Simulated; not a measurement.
# B3N: a trial structure relaxed

Where does B3N go from the start given, NdTe3 type (Cmcm, No. 63)?


Method: DFT PBE, scalar-relativistic, plane waves, PAW.

1 further run of the same task is left out (set aside as unsound or not needed).

## (1) The starting structure

It takes space group Cmcm (No. 63, orthorhombic). The conventional cell has a = 2.579 Å, b = 15.070 Å, c = 2.555 Å, α = 90.00°, β = 90.00°, γ = 90.00°. B (site symmetry m2m) is surrounded by 5 N at 1.89 to 1.90 Å. Around B (site symmetry m2m) lie 4 B at 1.82 Å and 2 N at 1.97 Å. B (site symmetry m2m) has 4 B at 1.82 Å and 2 N at 1.96 Å as nearest neighbours. N (site symmetry m2m) is surrounded by 9 B at 1.89 to 1.97 Å.

Structure file:

```
CELL_PARAMETERS angstrom
1.28965 -7.53514 0.00000
1.28965 7.53514 0.00000
0.00000 0.00000 2.55468
ATOMIC_POSITIONS crystal
B 0.29552 0.70448 0.75000
B 0.70448 0.29552 0.25000
B 0.57061 0.42939 0.75000
B 0.42939 0.57061 0.25000
B 0.07053 0.92947 0.25000
B 0.92947 0.07053 0.75000
N 0.16930 0.83070 0.75000
N 0.83070 0.16930 0.25000
```

## (2) A first look at the start

input.yaml reads:

```yaml
crystal:
  lattice:
    - [1.2896464484, -7.5351446283, 0.0]
    - [1.2896464484, 7.5351446283, 0.0]
    - [0.0, 0.0, 2.5546835598]
  atoms:
    - { symbol: B, position: [0.29552, 0.70448, 0.75] }
    - { symbol: B, position: [0.70448, 0.29552, 0.25] }
    - { symbol: B, position: [0.57061, 0.42939, 0.75] }
    - { symbol: B, position: [0.42939, 0.57061, 0.25] }
    - { symbol: B, position: [0.07053, 0.92947, 0.25] }
    - { symbol: B, position: [0.92947, 0.07053, 0.75] }
    - { symbol: "N", position: [0.1693, 0.8307, 0.75] }
    - { symbol: "N", position: [0.8307, 0.1693, 0.25] }
basis:
  ecutwfc: 420
kpoints:
  mp_grid: { grid: [8, 8, 8] }
hamiltonian:
  xc: pbe
scf:
  occupations: { method: gaussian, width: 0.1 }
  lower_state_search: "off"
output:
  forces: true
  stress: true
  eigenvalues: true
```

The run is started by

```
dft run input.yaml --threads 1 --pin off --max-ram 2560MiB --backend cpu --events-out ev --progress --plain --runs-dir out
```

Log (excerpt; [...] marks lines left out):

```text
Warning: RAYON_NUM_THREADS=1 ignored (pool sized by the plan → 1); use --threads N
[...]
Pseudopotentials: kind: paw
Pseudopotential: B, paw, valence charge 3, recommended cutoff 420 eV (normal), B.paw
Pseudopotential: N, paw, valence charge 5, recommended cutoff 420 eV (normal), N.paw
Functional definition: PBE
[...]
Crystal: 8 atoms, lattice volume = 49.651 Å³
Basis set: ecut = 420 eV, 977 PW (Γ), FFT grids on a1+a2, a2, a3, exchange–correlation on 36×108×36 points (8 copies of the dense FFT grid, shifted against one another)
Bands: 22, of which v1, the nominal top of the filled ones, is band 14 counted from 1 (13 counted from 0)
Symmetry: 8 space group operations
[...]
Fermi energy:    13.493450 eV
[...]
--- Forces (eV/Å), atoms counted from 1 ---
  atom   1  B      0.00000000     0.51644780     0.00000000
  atom   2  B      0.00000000    -0.51644780     0.00000000
  atom   3  B      0.00000000     2.21326929     0.00000000
  atom   4  B      0.00000000    -2.21326929     0.00000000
  atom   5  B      0.00000000     2.49205122     0.00000000
  atom   6  B      0.00000000    -2.49205122     0.00000000
  atom   7  N      0.00000000    -4.78067393     0.00000000
  atom   8  N      0.00000000     4.78067393     0.00000000
[...]
--- Stress (GPa, compression-positive) ---
        7.242925       0.000000       0.000000
        0.000000      47.534092       0.000000
        0.000000       0.000000      10.804655
  P = ⅓ Tr σ = 21.8606 GPa (218.606 kbar)
--- Band table (eV; the first three rows and the last of 105) ---
[... band rows left out ...]
[...]
```

It took 6.7 s on 1 thread of Arm Neoverse V1, shared host; peak memory 0.35 GiB.

The probe gives pressure 21.9 GPa, largest force 4.78 eV/Å, gap on this mesh none (metal). With stress or forces this large, a rough relaxation on a coarse mesh goes ahead of the careful one.

[end of part 1 of 4]
